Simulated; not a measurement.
# PtSeO (2H monolayer (Janus) type, one sheet): from bands to localised orbitals, part 4 of 4

Aim: build maximally localised Wannier functions for PtSeO (2H monolayer (Janus) type, one sheet) from several sets of trial orbitals, and check spreads and centres, and how well the models interpolate the bands. The runs, in order: PBE, anion s p, 6×6×1; PBE, anion s p, 12×12×1; PBE, anion p, 6×6×1; PBE, metal d and anion p, 6×6×1; PBE, metal d and anion p, disentangled, 6×6×1; PBE, metal d, 6×6×1; r2SCAN, anion s p, 6×6×1 (level, trial orbitals, Wannier mesh).

Plane waves, PAW; one sheet in a cell with vacuum, so ε is a mean over the cell's height; no spin-orbit coupling unless a run is so named.

## (7) PBE, metal d, 6×6×1

input.yaml

```yaml
crystal:
  lattice:
    - [3.9073339289, 0.0, 0.0]
    - [-1.9536669644, 3.3838504435, 0.0]
    - [0.0, 0.0, 29.7059848384]
  atoms:
    - { symbol: Pt, position: [0.3333333333, 0.6666666667, 0.3017785124] }
    - { symbol: O, position: [0.6666666667, 0.3333333333, 0.3340204386] }
    - { symbol: Se, position: [0.6666666667, 0.3333333333, 0.2731088044] }
  periodic: [true, true, false]
kpoints:
  mp_grid: { grid: [6, 6, 1] }
  band_path:
    path:
      - [0, 0, 0]
      - [0.5, 0, 0]
      - [0.3333333333333, 0.3333333333333, 0]
      - [0, 0, 0]
    npoints: 10
hamiltonian:
  xc: pbe
scf:
  occupations: { method: fixed }
  n_extra_bands: 6
output:
  forces: false
  stress: false
  eigenvalues: true
  wannier:
    kmesh: [6, 6, 1]
    projections: [{ species: Pt, l: d, shell: 5 }]
    minimise: true
    write_hr: true
    conv_tol: 1.0e-08
    max_iter: 3000
```

Output:

```text
scf.n_extra_bands = 6 over 20 filled bands (N_el = 40.0): the run solves 26 bands
Engine: dft, x86_64-unknown-linux-gnu
Pseudopotentials: kind: paw
Pseudopotential: Pt, paw, valence charge 18, recommended cutoff 420 eV (normal), Pt.paw
Pseudopotential: O, paw, valence charge 6, recommended cutoff 420 eV (normal), O.paw
Pseudopotential: Se, paw, valence charge 16, recommended cutoff 420 eV (normal), Se.paw
Functional definition: PBE
  parameter kappa = 0.804
  parameter beta = 0.06672455060314922
  exchange = pbe_x(kappa = kappa, mu = beta*pi^2/3)
  correlation = pbe_c(beta = beta)
Crystal: 3 atoms, lattice volume = 392.768 Å³
Basis set: ecut = 420 eV, 7791 PW (Γ)
Bands: 26, of which v1, the nominal top of the filled ones, is band 20 counted from 1 (19 counted from 0)
Symmetry: 6 space group operations
Space group: P3m1 (ITA 156), of the structure as read, at distance tolerance 7.3e-5 Å
k-points: 7 of 36 (time reversal used)
Non-local potential: Pt, projectors of the file, l = 0: 3, l = 1: 2, l = 2: 2, l = 3: 1
Non-local potential: O, projectors of the file, l = 0: 2, l = 1: 2, l = 2: 1
Non-local potential: Se, projectors of the file, l = 0: 2, l = 1: 2, l = 2: 3, l = 3: 1
PAW form: soft (Blöchl's): semilocal exchange-correlation on the pseudo side does not see the compensation charge
PAW one-centre angular grid: Pt, 590 points (default); XC on 64 Gauss nodes
PAW one-centre angular grid: O, 110 points (default); XC on 64 Gauss nodes
PAW one-centre angular grid: Se, 590 points (default); XC on 64 Gauss nodes
Initial density: superposition of atomic densities (neutral atoms: chi_scale 0, normalization atom), corrected by the library's trained network
Initial wavefunctions: pseudopotential atomic-orbital guess
Functional: x = pbe(κ = 0.804, μ = 0.2195149727645171), c = pbe(β = 0.06672455060314922)
SCF iter   1: F=—  HF=-18556.307814 eV  |F-HF|=—  |Δ(HF+E_count)|=         —  Δρ=3.24e-3  dr2=3.79e-2  ethr=1.77e-3  ⟨swp⟩=7.1  Hψ=910  notcnv=0  defer=28
preconditioner: auto → Resta (q_TF=auto, 1.864 Å⁻¹)  ε∞=1.7  [insulator: Δε(μ)=1.332 eV  Ē_g=10.148 eV  n_scr=22 (ndim 8)  ℏωp=8.8 eV  f_vac=0.831  ε∞_Penn≈1.7  vacuum switching on, ρ_ref=7.5e-3 e/Å³]
SCF iter   2: F=—  HF=-18556.315604 eV  |F-HF|=—  |Δ(HF+E_count)|=   7.79e-3  Δρ=2.16e-3  dr2=3.51e-2  ethr=9.47e-5  ⟨swp⟩=3.4  Hψ=431  notcnv=0  defer=28
SCF iter   3: F=—  HF=-18556.315436 eV  |F-HF|=—  |Δ(HF+E_count)|=   1.68e-4  Δρ=1.24e-3  dr2=1.18e-2  ethr=8.77e-5  ⟨swp⟩=3.3  Hψ=251  notcnv=0  defer=28
SCF iter   4: F=—  HF=-18556.316687 eV  |F-HF|=—  |Δ(HF+E_count)|=   1.25e-3  Δρ=8.26e-4  dr2=3.03e-3  ethr=2.96e-5  ⟨swp⟩=2.6  Hψ=250  notcnv=0  defer=28
SCF iter   5: F=—  HF=-18556.316823 eV  |F-HF|=—  |Δ(HF+E_count)|=   1.36e-4  Δρ=2.38e-4  dr2=2.19e-4  ethr=7.57e-6  ⟨swp⟩=2.9  Hψ=272  notcnv=0  defer=28
SCF iter   6: F=—  HF=-18556.316860 eV  |F-HF|=—  |Δ(HF+E_count)|=   3.66e-5  Δρ=6.57e-5  dr2=1.75e-5  ethr=5.47e-7  ⟨swp⟩=2.9  Hψ=316  notcnv=0  defer=28
SCF iter   7: F=—  HF=-18556.317150 eV  |F-HF|=—  |Δ(HF+E_count)|=   2.90e-4  Δρ=1.93e-5  dr2=1.40e-6  ethr=4.39e-8  ⟨swp⟩=2.9  Hψ=301  notcnv=0  defer=28
SCF iter   8: F=-18556.317151 eV  HF=-18556.317151 eV  |F-HF|=1.64e-7  |Δ(HF+E_count)|=   1.19e-6  Δρ=5.19e-6  dr2=7.12e-8  ethr=2.50e-10  ⟨swp⟩=19.9  Hψ=1302  notcnv=0
SCF 1 converged in 8 iterations: F = -18556.317151 eV  dr2 = 7.12e-8
NSCF: frozen V_eff on 31 k-points, pencils in batches of 32, up to order 116
NSCF: frozen V_eff on 10 k-points, pencils in batches of 32, up to order 104
the Wannier pass solved 10 of the 36 points of its mesh, and has the states at the others by symmetry: states obtained by the crystal's operations at points that were solved too leave a residual of 3.00e-13 eV (read by the count's bands and the next), within 8.33e-6 eV
NSCF: frozen V_eff on 10 k-points, pencils in batches of 32, up to order 116
the Wannier pass solved 10 of the 36 points of its mesh, and has the states at the others by symmetry: states obtained by the crystal's operations at points that were solved too leave a residual of 1.41e-13 eV (read by the count's bands and the next), within 8.33e-6 eV
SCF converged after 8 iterations
Free energy (F): -18556.317151 eV
Harris-Foulkes:  -18556.317151 eV  (|F-HF|=1.64e-7)
Internal energy: -18556.317151 eV  (E = F + TS)
E sigma→0 (E₀):  -18556.317151 eV
Fermi energy:    -5.200021 eV
--- Per-component energies (eV) ---
  E_band       = -1336.711315
  E_kinetic    = 929.085505
  E_local      = -76468.245762  (includes V_loc(G=0)·N_el)
  E_nonlocal   = -341.425835
  E_hartree    = 37573.221667
  E_xc         = -437.243297
  E_vxc        = -491.699395  (∫ρ·V_xc dr)
  E_paw        = -11526.388088  (= ΣΔE_a)
  E_vpaw       = -110.890121  (= ΣTr[D̂ρ^β])
  E_aug_tail   = 0.001832  (compensation charges beyond the density's cutoff)
  E_ewald      = 31714.676828
  E_smearing   = -0.000000  (= −TS)
  E_closure    = -0.000000  (closes the sum)
  Σ components = -18556.317151   (vs F -18556.317151, Δ=0.00e0)
--- Band table (eV; the first three rows and the last of 7) ---
  k-point 0: bands = ["-103.0527", "-57.3752", "-57.3752", "-57.2776", "-54.6220", "-54.6033", "-54.6033", "-54.5704", "-54.5704", "-24.9155", "-18.5370", "-11.4887", "-11.4887", "-10.8476", "-8.5884", "-8.5884", "-6.8749", "-5.6775", "-5.6775", "-5.4088", "-3.3215", "-3.3215", "-2.5018 (-2.5017°)", "-1.0061", "-0.3077", "0.2308"]
  k-point 1: bands = ["-103.0527", "-57.3759", "-57.3753", "-57.2775", "-54.6221", "-54.6037", "-54.6031", "-54.5713", "-54.5709", "-24.8652", "-18.4758", "-11.7055", "-11.2974", "-10.7145", "-8.7402", "-8.5460", "-6.8849", "-6.2634", "-5.7754", "-5.2000", "-3.8254", "-3.5697", "-1.9198 (-1.9199°)", "-0.6419", "0.0253", "0.7542"]
  k-point 2: bands = ["-103.0526", "-57.3773", "-57.3756", "-57.2772", "-54.6223", "-54.6047", "-54.6028", "-54.5730", "-54.5719", "-24.7648", "-18.3409", "-12.0083", "-10.8450", "-10.4567", "-8.9913", "-8.4833", "-7.2124", "-7.0405", "-6.3254", "-5.6604", "-3.6846", "-3.4953", "-0.9390 (-0.9390°)", "0.2169 (0.1990°)", "0.6669", "1.1670"]
  k-point 6: bands = ["-103.0526", "-57.3776", "-57.3765", "-57.2770", "-54.6224", "-54.6057", "-54.6023", "-54.5736", "-54.5734", "-24.6906", "-18.2299", "-11.7716", "-10.8464", "-10.2646", "-9.4580", "-8.2733", "-7.4974", "-7.1160", "-6.9161", "-6.8749", "-3.7250", "-2.2830", "-0.0741", "1.5473 (1.5473°)", "1.8959", "2.8669"]
  ° read free of the cell's end (the report's vacuum.weakly_bound_levels)
Wannier search: line search 1 of at most 3000: gauge-dependent spread (as the search counts it) 0.7514378 Å², largest recent change 6.7e-2 Å² and fall left 1.2e-3 Å² against conv_tol 1.0e-8 Å², 0 stops escaped
```

Wall time 50 s (1 × NVIDIA H100 80GB HBM3 with 2 threads of AMD EPYC 7R13 (Zen 3), shared host); peak host memory 1.1 GiB.

wannier.win names the bands that the functions span: combinations of 15-22 (counted from 1; 20 are filled). Combinations are drawn from entangled bands, so such a model needn't follow any one band.

The head of wannier.spreads.toml:

```toml
omega_i_ang2 = 11.417789748441322
omega_d_ang2 = 0.08202855167757635
omega_od_ang2 = 0.479211509434957
omega_total_ang2 = 11.979029809553856
least_projectability = 0.35755584914778005
b_vectors_match_mmn = true
n_iter = 34
converged = true
rejected_fitted_steps = 2
```

The functions (centres in Å, on-site energies from the top of the filled bands):

| n | x | y | z | spread (Å²) | on-site (eV) | nearest atoms | distance (Å) |
| --- | --- | --- | --- | --- | --- | --- | --- |
| 1 | -0.179 | 2.333 | 8.952 | 2.281 | -1.952 | Pt1 | 0.19 |
| 2 | 0.173 | 2.028 | 9.165 | 2.602 | -2.593 | Pt1 | 0.35 |
| 3 | -0.111 | 2.519 | 9.165 | 2.602 | -2.593 | Pt1 | 0.35 |
| 4 | -0.023 | 2.063 | 8.952 | 2.281 | -1.952 | Pt1 | 0.19 |
| 5 | 0.146 | 2.340 | 8.914 | 2.212 | -2.053 | Pt1 | 0.18 |

The largest hoppings ⟨m, 0|H|n, R⟩, one of each Hermitian pair (signs follow the phases of the functions):

| m | n | R | distance (Å) | t (eV) |
| --- | --- | --- | --- | --- |
| 3 | 5 | 0 0 0 | 0.40 | 0.423 |
| 2 | 5 | 0 0 0 | 0.40 | 0.423 |
| 1 | 2 | 0 0 0 | 0.51 | -0.385 |
| 3 | 4 | 0 0 0 | 0.51 | 0.385 |
| 1 | 3 | 0 0 0 | 0.29 | 0.312 |
| 2 | 4 | 0 0 0 | 0.29 | -0.312 |
| 3 | 2 | 1 1 0 | 3.66 | -0.237 |
| 2 | 3 | 1 0 0 | 3.66 | -0.237 |

Interpolated bands at the corners of the path, eV from the top of the filled bands:

| point | e1 | e2 | e3 | e4 | e5 |
| --- | --- | --- | --- | --- | --- |
| Γ | -3.19 | -3.19 | -1.68 | 0.24 | 0.24 |
| M | -3.62 | -2.44 | -2.21 | -2.04 | -1.54 |
| K | -3.75 | -3.08 | -2.27 | -1.72 | -1.68 |
| Γ | -3.19 | -3.19 | -1.68 | 0.24 | 0.24 |

Along the path each interpolated band stays within 0.51, 0.52, 0.17, 0.45, 0.45 eV of the nearest computed level, from the lowest band up.

## (8) r2SCAN, anion s p, 6×6×1

Edit input.yaml of step 7 so:

```diff
@@ -20,3 +20,3 @@
 hamiltonian:
-  xc: pbe
+  xc: r2scan
 scf:
@@ -30,3 +30,3 @@
     kmesh: [6, 6, 1]
-    projections: [{ species: Pt, l: d, shell: 5 }]
+    projections: [{ species: O, l: s, shell: 2 }, { species: O, l: p, shell: 2 }]
     minimise: true
```

Output, shortened:

```text
scf.n_extra_bands = 6 over 20 filled bands (N_el = 40.0): the run solves 26 bands
[...]
[... 1 set-up line as earlier in the session ...]
Pseudopotential: Pt, paw, valence charge 18, recommended cutoff 500 eV (meta_gga), Pt.paw
Pseudopotential: O, paw, valence charge 6, recommended cutoff 500 eV (meta_gga), O.paw
Pseudopotential: Se, paw, valence charge 16, recommended cutoff 500 eV (meta_gga), Se.paw
Functional definition: r2SCAN
[...]
SCF converged after 9 iterations
Free energy (F): -18579.993228 eV
[...]
E sigma→0 (E₀):  -18579.993228 eV
Fermi energy:    -5.303975 eV
[...]
--- Band table (eV; the first three rows and the last of 7) ---
[...]
  ° read free of the cell's end (the report's vacuum.weakly_bound_levels)
Wannier search: line search 1 of at most 3000: gauge-dependent spread (as the search counts it) 0.6231109 Å², largest recent change 3.9e-2 Å² and fall left 2.4e-3 Å² against conv_tol 1.0e-8 Å², 0 stops escaped
```

Run time: 68 s. Hardware: 1 × NVIDIA H100 80GB HBM3 with 2 threads of AMD EPYC 7R13 (Zen 3), shared host; peak host memory 1.6 GiB.

wannier.win names the bands that the functions span: 10, combinations of 12-20 (counted from 1; 20 are filled). Combinations are drawn from entangled bands, so such a model needn't follow any one band.

The head of wannier.spreads.toml:

```toml
omega_i_ang2 = 7.5382263525617645
omega_d_ang2 = 0.0064970599393728515
omega_od_ang2 = 0.23490507539819752
omega_total_ang2 = 7.779628487899335
least_projectability = 0.5809964282886411
b_vectors_match_mmn = true
n_iter = 23
converged = true
rejected_fitted_steps = 1
```

The functions (centres in Å, on-site energies from the top of the filled bands):

| n | x | y | z | spread (Å²) | on-site (eV) | nearest atoms | distance (Å) |
| --- | --- | --- | --- | --- | --- | --- | --- |
| 1 | 1.587 | 1.339 | 9.670 | 1.816 | -9.654 | O2 | 0.49 |
| 2 | 1.954 | 1.128 | 9.092 | 2.332 | -5.930 | O2 | 0.83 |
| 3 | 2.320 | 1.339 | 9.670 | 1.816 | -9.654 | O2 | 0.49 |
| 4 | 1.954 | 0.705 | 9.670 | 1.816 | -9.654 | O2 | 0.49 |

Along the path each interpolated band stays within 0.00, 0.19, 0.79, 0.77 eV of the nearest computed level, from the lowest band up.

## (9) All runs side by side

| run | functions | total spread (Å²) | invariant part (Å²) | mean spread (Å²) | largest miss of a band (eV) | time |
| --- | --- | --- | --- | --- | --- | --- |
| PBE, anion s p, 6×6×1 | 4 | 7.879 | 7.637 | 1.970 | 0.80 | 48 s |
| PBE, anion s p, 12×12×1 | 4 | 9.691 | 9.453 | 2.423 | 0.82 | 57 s |
| PBE, anion p, 6×6×1 | 3 | 7.491 | 7.386 | 2.497 | 0.80 | 41 s |
| PBE, metal d and anion p, 6×6×1 | 8 | 12.600 | 12.023 | 1.575 | 0.68 | 49 s |
| PBE, metal d and anion p, disentangled, 6×6×1 | 8 | 17.853 | 16.534 | 2.232 | 0.02 | 74 s |
| PBE, metal d, 6×6×1 | 5 | 11.979 | 11.418 | 2.396 | 0.52 | 50 s |
| r2SCAN, anion s p, 6×6×1 | 4 | 7.780 | 7.538 | 1.945 | 0.79 | 68 s |

## (10) Outcome

The summary covers parts 1 to 4.

| quantity | value |
| --- | --- |
| total spread, PBE, anion s p, 6×6×1 | 7.88 Å² over 4 functions |
| total spread, PBE, anion s p, 12×12×1 | 9.69 Å² over 4 functions |
| total spread, PBE, anion p, 6×6×1 | 7.49 Å² over 3 functions |
| total spread, PBE, metal d and anion p, 6×6×1 | 12.60 Å² over 8 functions |
| total spread, PBE, metal d and anion p, disentangled, 6×6×1 | 17.85 Å² over 8 functions |
| total spread, PBE, metal d, 6×6×1 | 11.98 Å² over 5 functions |
| total spread, r2SCAN, anion s p, 6×6×1 | 7.78 Å² over 4 functions |
| centres of the first set | 0.51 to 0.81 Å from the nearest atom |

With PBE, anion s p, 6×6×1 the 4 functions move off the atoms, with a mean spread of 1.97 Å²; 97 % of the total is gauge invariant. The total spread goes from 7.88 Å² on 6×6×1 to 9.69 Å² on 12×12×1: finite differences in k understate it on coarse meshes, while the largest miss of a band goes from 0.80 to 0.82 eV. On one set and mesh the functional gives 7.88 (PBE), 7.78 (r2SCAN) Å². 
